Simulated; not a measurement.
# C3H9BO: an energy map over two coordinates, part 2 of 2

How does the energy of C₃H₉BO, SMILES BCCOC change over two coordinates at once? A grid of runs gives the map.

RKS PBE-D4/def2-SVP. The steps go on from the part before.

### 5 Point (137.5°, −0.155 Å)

Contents of input.yaml:

```yaml
crystal:
  periodic: [false, false, false]
  atoms:
    - { symbol: B, position_ang: [-1.79949, 1.740019, 0.688021] }
    - { symbol: C, position_ang: [-1.464356, 0.456971, -0.128258] }
    - { symbol: C, position_ang: [-0.045448, -0.083127, -0.07285] }
    - { symbol: O, position_ang: [0.034251, -1.121098, -0.77923] }
    - { symbol: C, position_ang: [0.910005, -1.954108, -1.097572] }
    - { symbol: H, position_ang: [-0.968504, 2.310528, 1.376846] }
    - { symbol: H, position_ang: [-2.928048, 2.197381, 0.64923] }
    - { symbol: H, position_ang: [-2.187767, -0.334845, 0.18861] }
    - { symbol: H, position_ang: [-1.767025, 0.636129, -1.189099] }
    - { symbol: H, position_ang: [0.678804, 0.693555, -0.431771] }
    - { symbol: H, position_ang: [0.242995, -0.305255, 0.98733] }
    - { symbol: H, position_ang: [1.767907, -1.482235, -1.639139] }
    - { symbol: H, position_ang: [1.330188, -2.488953, -0.209122] }
    - { symbol: H, position_ang: [0.441625, -2.701884, -1.767391] }
basis:
  gaussian: { orbitals: def2-SVP }
hamiltonian:
  xc: pbe
  dispersion: d4
output:
  forces: true
```

Command:

```sh
dft run input.yaml --threads 1 --pin off --max-ram 2560MiB --backend cpu --events-out ev --progress --plain --runs-dir out
```

What it wrote, cut to the lines that bear on the results:

```text
Warning: RAYON_NUM_THREADS=1 ignored (pool sized by the plan → 1); use --threads N
[...]
Functional definition: PBE
[...]
1293 factors; their error is unknown
[...]
mean field -5966.11977914 eV, -219.2508579021 hartree, gradient 4.7e-5 eV, S^2 0.000000; 0 other end points of the search recorded, 0 dependent functions left out
[...]
reference -5966.11981691 eV, -219.2508592902 hartree; 20, 20 occupied and 95, 95 virtual orbitals, 1293 factors
Total energy: -5966.34066404 eV, -219.2589752726 hartree
Atom 0 at    -1.799490     1.740019     0.688021 Å, force    -0.041664     0.007560    -0.007067 eV/Å
Atom 1 at    -1.464356     0.456971    -0.128258 Å, force    -0.265137     0.532916     0.294396 eV/Å
Atom 2 at    -0.045448    -0.083127    -0.072850 Å, force     0.470924     4.674096     3.435782 eV/Å
Atom 3 at     0.034251    -1.121098    -0.779230 Å, force    -6.484562    -1.280468    -2.886124 eV/Å
Atom 4 at     0.910005    -1.954108    -1.097572 Å, force     4.869763    -3.815764    -1.196287 eV/Å
Atom 5 at    -0.968504     2.310528     1.376846 Å, force    -0.000484    -0.004052    -0.003496 eV/Å
Atom 6 at    -2.928048     2.197381     0.649230 Å, force    -0.008363     0.017518     0.009393 eV/Å
Atom 7 at    -2.187767    -0.334845     0.188610 Å, force     0.034690    -0.027221    -0.001244 eV/Å
Atom 8 at    -1.767025     0.636129    -1.189099 Å, force     0.037223    -0.021533    -0.011001 eV/Å
Atom 9 at     0.678804     0.693555    -0.431771 Å, force     0.134756     0.517416     0.178372 eV/Å
Atom 10 at     0.242995    -0.305255     0.987330 Å, force     0.046427     0.316039     0.463416 eV/Å
Atom 11 at     1.767907    -1.482235    -1.639139 Å, force     0.483539    -0.161568    -0.202830 eV/Å
Atom 12 at     1.330188    -2.488953    -0.209122 Å, force     0.391929    -0.371577     0.095306 eV/Å
Atom 13 at     0.441625    -2.701884    -1.767391 Å, force     0.330960    -0.383362    -0.168618 eV/Å
Dipole moment:     0.059025    -0.149173    -0.087228 e Å
```

Wall time 4.3 s (1 thread of Arm Neoverse V1, shared host); peak memory 0.13 GiB.

Energy on the map's scale: 1.32 eV.

### 6 Grid point (109.2°, 0.009 Å)

Contents of input.yaml:

```yaml
crystal:
  periodic: [false, false, false]
  atoms:
    - { symbol: B, position_ang: [-0.96011, 2.049231, 1.162722] }
    - { symbol: C, position_ang: [-0.995281, 0.788798, 0.248986] }
    - { symbol: C, position_ang: [0.283406, -0.013351, 0.076963] }
    - { symbol: O, position_ang: [0.034251, -1.121098, -0.77923] }
    - { symbol: C, position_ang: [1.226739, -1.864104, -0.937227] }
    - { symbol: H, position_ang: [0.050134, 2.399962, 1.751698] }
    - { symbol: H, position_ang: [-1.970948, 2.714057, 1.306039] }
    - { symbol: H, position_ang: [-1.813426, 0.12774, 0.628908] }
    - { symbol: H, position_ang: [-1.392455, 1.098899, -0.7486] }
    - { symbol: H, position_ang: [1.093877, 0.635791, -0.345353] }
    - { symbol: H, position_ang: [0.658165, -0.362777, 1.073949] }
    - { symbol: H, position_ang: [2.047689, -1.257075, -1.394952] }
    - { symbol: H, position_ang: [1.60995, -2.263771, 0.035074] }
    - { symbol: H, position_ang: [1.00901, -2.71978, -1.60627] }
basis:
  gaussian: { orbitals: def2-SVP }
hamiltonian:
  xc: pbe
  dispersion: d4
output:
  forces: true
```

Command:

```sh
dft run input.yaml --threads 1 --pin off --max-ram 2560MiB --backend cpu --events-out ev --progress --plain --runs-dir out
```

What it wrote, cut to the lines that bear on the results:

```text
Warning: RAYON_NUM_THREADS=1 ignored (pool sized by the plan → 1); use --threads N
[...]
[... 1 set-up line as earlier in the session ...]
[...]
1293 factors; their error is unknown
[...]
mean field -5967.42736147 eV, -219.2989106665 hartree, gradient 5.4e-5 eV, S^2 0.000000; 0 other end points of the search recorded, 0 dependent functions left out
[...]
reference -5967.42739989 eV, -219.2989120783 hartree; 20, 20 occupied and 95, 95 virtual orbitals, 1293 factors
Total energy: -5967.64596023 eV, -219.3069440226 hartree
Atom 0 at    -0.960110     2.049231     1.162722 Å, force    -0.007473     0.000507     0.000127 eV/Å
Atom 1 at    -0.995281     0.788798     0.248986 Å, force     0.008305     0.004214     0.003147 eV/Å
Atom 2 at     0.283406    -0.013351     0.076963 Å, force    -0.317728     0.027356    -0.077796 eV/Å
Atom 3 at     0.034251    -1.121098    -0.779230 Å, force     0.625065     0.148118     0.295523 eV/Å
Atom 4 at     1.226739    -1.864104    -0.937227 Å, force    -0.222211    -0.157838    -0.179093 eV/Å
Atom 5 at     0.050134     2.399962     1.751698 Å, force     0.000718     0.000128     0.000282 eV/Å
Atom 6 at    -1.970948     2.714057     1.306039 Å, force    -0.000539     0.001192    -0.000158 eV/Å
Atom 7 at    -1.813426     0.127740     0.628908 Å, force    -0.002552     0.003107     0.003837 eV/Å
Atom 8 at    -1.392455     1.098899    -0.748600 Å, force    -0.001850     0.004033     0.000977 eV/Å
Atom 9 at     1.093877     0.635791    -0.345353 Å, force    -0.015798    -0.027512    -0.011365 eV/Å
Atom 10 at     0.658165    -0.362777     1.073949 Å, force    -0.010611    -0.016007    -0.027426 eV/Å
Atom 11 at     2.047689    -1.257075    -1.394952 Å, force    -0.034057     0.004652     0.007055 eV/Å
Atom 12 at     1.609950    -2.263771     0.035074 Å, force    -0.028590     0.017190    -0.010962 eV/Å
Atom 13 at     1.009010    -2.719780    -1.606270 Å, force     0.007320    -0.009139    -0.004145 eV/Å
Dipole moment:     0.168624    -0.080141    -0.005056 e Å
```

Run time: 4.1 s. Hardware: 1 thread of Arm Neoverse V1, shared host; peak memory 0.14 GiB.

Energy on the map's scale: 0.016 eV.

### 7 The map

169 points were computed. Energies in eV, from the relaxed molecule at the same level:

```
change of the bonds O4–C3, O4–C5, all alike (Å) ↓, angle C3–O4–C5 (carried through 180) (°) →  95.0  109.2  123.3  137.5  151.7  165.8  180.0  194.2  208.3  222.5  236.7  250.8  265.0
                                                                                        0.240  1.29   1.19   1.41   1.82   2.34   2.83   3.11   3.00   2.58   2.05   1.67   1.86   4.17
                                                                                        0.207  1.06   0.94   1.15   1.56   2.07   2.54   2.80   2.70   2.30   1.78   1.42   1.71   4.31
                                                                                        0.174  0.86   0.70   0.90   1.30   1.81   2.26   2.51   2.41   2.02   1.53   1.20   1.59   4.51
                                                                                        0.141  0.69   0.49   0.67   1.07   1.56   2.00   2.23   2.14   1.77   1.29   1.00   1.51   4.78
                                                                                        0.108  0.55   0.30   0.47   0.85   1.34   1.76   1.98   1.89   1.54   1.08   0.84   1.49   5.12
                                                                                        0.075  0.45   0.16   0.30   0.67   1.14   1.56   1.76   1.68   1.34   0.91   0.71   1.52   5.56
                                                                                        0.042  0.41   0.06   0.17   0.53   0.99   1.39   1.59   1.50   1.17   0.77   0.64   1.63   6.11
                                                                                        0.009  0.44   0.02   0.10   0.45   0.89   1.27   1.46   1.38   1.07   0.69   0.63   1.82   6.78
                                                                                       −0.023  0.54   0.04   0.10   0.42   0.85   1.22   1.40   1.32   1.02   0.68   0.70   2.10   7.58
                                                                                       −0.056  0.75   0.16   0.17   0.48   0.89   1.25   1.42   1.34   1.06   0.76   0.87   2.51   8.57
                                                                                       −0.089  1.07   0.38   0.35   0.63   1.03   1.37   1.54   1.46   1.19   0.94   1.16   3.07   9.77
                                                                                       −0.122  1.53   0.73   0.65   0.90   1.28   1.61   1.77   1.70   1.45   1.24   1.59   3.79  11.23
                                                                                       −0.155  2.17   1.24   1.10   1.32   1.68   2.00   2.15   2.08   1.85   1.70   2.19   4.71  12.99
```

On the same grid, dipole moment (D):

```tsv
change of the bonds O4–C3, O4–C5, all alike (Å) ↓, angle C3–O4–C5 (carried through 180) (°) →	95.0	109.2	123.3	137.5	151.7	165.8	180.0	194.2	208.3	222.5	236.7	250.8	265.0
0.240	1.42	1.25	1.08	0.90	0.72	0.64	0.77	1.02	1.25	1.45	1.65	1.93	2.51
0.207	1.36	1.21	1.07	0.91	0.76	0.70	0.80	1.01	1.22	1.41	1.60	1.89	2.49
0.174	1.30	1.17	1.05	0.92	0.81	0.76	0.83	1.00	1.19	1.36	1.55	1.84	2.46
0.141	1.23	1.12	1.02	0.92	0.84	0.81	0.86	0.99	1.15	1.31	1.49	1.80	2.42
0.108	1.16	1.07	0.99	0.93	0.87	0.85	0.88	0.97	1.11	1.25	1.43	1.75	2.38
0.075	1.09	1.01	0.96	0.92	0.89	0.88	0.90	0.96	1.06	1.19	1.37	1.70	2.32
0.042	1.01	0.95	0.93	0.92	0.91	0.90	0.91	0.94	1.02	1.13	1.31	1.65	2.25
0.009	0.94	0.90	0.90	0.91	0.92	0.92	0.92	0.92	0.97	1.07	1.24	1.60	2.15
−0.023	0.87	0.84	0.86	0.90	0.92	0.93	0.92	0.90	0.92	1.01	1.17	1.54	2.03
−0.056	0.80	0.79	0.83	0.88	0.92	0.94	0.92	0.88	0.88	0.94	1.10	1.49	1.88
−0.089	0.74	0.75	0.81	0.88	0.92	0.93	0.91	0.86	0.84	0.88	1.02	1.42	1.69
−0.122	0.69	0.72	0.80	0.87	0.92	0.93	0.89	0.84	0.80	0.82	0.95	1.35	1.47
−0.155	0.65	0.72	0.81	0.88	0.92	0.92	0.88	0.82	0.77	0.76	0.87	1.28	1.20
```

On the same grid, largest force on an atom (eV/Å):

| change of the bonds O4–C3, O4–C5, all alike (Å) ↓, angle C3–O4–C5 (carried through 180) (°) → | 95.0 | 109.2 | 123.3 | 137.5 | 151.7 | 165.8 | 180.0 | 194.2 | 208.3 | 222.5 | 236.7 | 250.8 | 265.0 |
| --- | --- | --- | --- | --- | --- | --- | --- | --- | --- | --- | --- | --- | --- |
| 0.240 | 6.0 | 4.1 | 3.1 | 3.3 | 3.4 | 3.4 | 3.4 | 3.4 | 3.4 | 3.2 | 2.9 | 3.7 | 5.6 |
| 0.207 | 5.8 | 3.9 | 3.0 | 3.3 | 3.4 | 3.4 | 3.4 | 3.5 | 3.4 | 3.2 | 2.8 | 3.5 | 5.4 |
| 0.174 | 5.5 | 3.6 | 2.9 | 3.2 | 3.4 | 3.4 | 3.4 | 3.4 | 3.4 | 3.2 | 2.7 | 3.3 | 5.9 |
| 0.141 | 5.2 | 3.3 | 2.7 | 3.1 | 3.3 | 3.3 | 3.3 | 3.3 | 3.3 | 3.1 | 2.5 | 2.9 | 6.6 |
| 0.108 | 4.7 | 2.8 | 2.4 | 2.9 | 3.1 | 3.1 | 3.0 | 3.1 | 3.1 | 2.8 | 2.2 | 2.5 | 7.3 |
| 0.075 | 4.1 | 2.3 | 2.1 | 2.6 | 2.8 | 2.8 | 2.7 | 2.8 | 2.8 | 2.5 | 1.9 | 2.3 | 8.2 |
| 0.042 | 3.3 | 1.6 | 1.6 | 2.2 | 2.4 | 2.3 | 2.3 | 2.4 | 2.4 | 2.1 | 1.4 | 2.7 | 9.2 |
| 0.009 | 2.3 | 0.7 | 1.0 | 2.0 | 2.2 | 1.8 | 1.7 | 1.9 | 2.8 | 2.5 | 1.3 | 3.1 | 10.4 |
| −0.023 | 3.2 | 1.0 | 1.7 | 2.6 | 2.6 | 1.5 | 0.9 | 2.2 | 3.2 | 3.1 | 2.2 | 3.5 | 12.0 |
| −0.056 | 4.4 | 2.2 | 2.8 | 3.4 | 3.1 | 1.7 | 0.6 | 2.5 | 3.8 | 4.0 | 3.3 | 4.4 | 13.9 |
| −0.089 | 6.1 | 3.8 | 4.2 | 4.5 | 3.7 | 2.0 | 1.5 | 2.9 | 4.5 | 5.0 | 4.6 | 6.0 | 16.2 |
| −0.122 | 8.2 | 5.7 | 5.9 | 5.7 | 4.5 | 3.4 | 3.1 | 3.4 | 5.4 | 6.3 | 6.3 | 8.0 | 19.1 |
| −0.155 | 10.7 | 8.1 | 7.9 | 7.2 | 5.8 | 5.4 | 5.2 | 5.3 | 6.5 | 7.8 | 8.3 | 10.5 | 22.8 |

Energy (eV) at eleven even steps along the easiest path on the interpolated surface, from (109.2°, 0.009 Å): 0.00, 0.10, 0.38, 0.73, 1.08, 1.32, 1.40, 1.30, 1.04, 0.75, 0.57.

### 8 Outcome

What follows sums up all 2 parts.

| quantity | value |
| --- | --- |
| lowest point | (109.2°, 0.009 Å), 0.016 eV |
| highest computed point | (265.0°, −0.155 Å), 12.97 eV above the lowest |
| dipole moment (D) | 0.64 at (165.8°, 0.240 Å) to 2.51 at (265.0°, 0.240 Å); 0.90 at the lowest point |
| largest force on an atom (eV/Å) | 0.6 at (180.0°, −0.056 Å) to 22.8 at (265.0°, −0.155 Å); 0.7 at the lowest point |
| time for the whole task | 15 min on 1 thread, shared host |

**Reading.** The lowest computed point is at (109.2°, 0.009 Å), 0.016 eV from the relaxed molecule at the same level. The grid is coarse, so the lowest point of the scanned range may lie between grid points; coordinates that were held can hide deeper minima. A higher local minimum lies near (236.7°, 0.009 Å) (0.62 eV above the lowest at that grid point). The highest computed point, (265.0°, −0.155 Å), lies 12.97 eV above the lowest. On the interpolated surface the easiest way out of the lowest well to the well at (236.7°, 0.009 Å) passes a barrier of about 1.4 eV. Round the minimum the valley is somewhat tilted: raising the first coordinate shifts the best value of the second coordinate downwards (coupling k₁₂/√(k₁₁k₂₂) about 0.2).
